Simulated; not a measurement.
# GeSe: the cost of one run

Program: an electronic-structure code. Level of theory: DFT PBE, scalar-relativistic, plane waves, PAW. These are calculated values, not measurements.

### Step 1. The structure to begin with

Symmetry: P-1, No. 2, triclinic system. Conventional cell: a = 2.952 Å, b = 4.075 Å, c = 5.296 Å, α = 74.61°, β = 83.14°, γ = 72.40°. Ge (site symmetry -1) is surrounded by 2 Ge at 2.95 Å and 4 Se at 3.10 to 3.37 Å. Around Se (site symmetry -1) lie 2 Se at 2.95 Å and 4 Ge at 3.10 to 3.37 Å.

Coordinates:

```
Ge Se
1.0
     2.95176    0.00000    0.00000
     1.23200    3.88435    0.00000
     0.63261    1.27364    5.10168
Ge Se
1 1
Cartesian
  2.0919 1.9422 0.0000
  0.3163 0.6368 2.5508
```

Recipe of the guess: random cell by space group and Wyckoff sites (P-1, No. 2). Lengths come from tabulated atomic sizes and are only a guess.

### Step 2. Probe: one point on a coarse mesh

File input.yaml:

```yaml
crystal:
  lattice:
    - [2.95175936, 0.0, 0.0]
    - [1.23199943, 3.88435301, 0.0]
    - [0.63261015, 1.27364025, 5.10167716]
  atoms:
    - { symbol: Ge, position: [0.5, 0.5, 0.0] }
    - { symbol: Se, position: [0.0, 0.0, 0.5] }
basis:
  ecutwfc: 420
kpoints:
  mp_grid: { grid: [6, 4, 4] }
hamiltonian:
  xc: pbe
scf:
  occupations: { method: gaussian, width: 0.1 }
  lower_state_search: "off"
output:
  forces: true
  stress: true
  eigenvalues: true
```

Run with:

```sh
> dft run input.yaml --threads 1 --pin off --max-ram 2560MiB --backend cpu --events-out ev --progress --plain --runs-dir out
```

**Question.** How long does this run take on 1 thread of Intel Xeon at 2.70GHz, shared host, and how much memory does it need?

About 3.7 s, with a peak of 0.38 GiB.
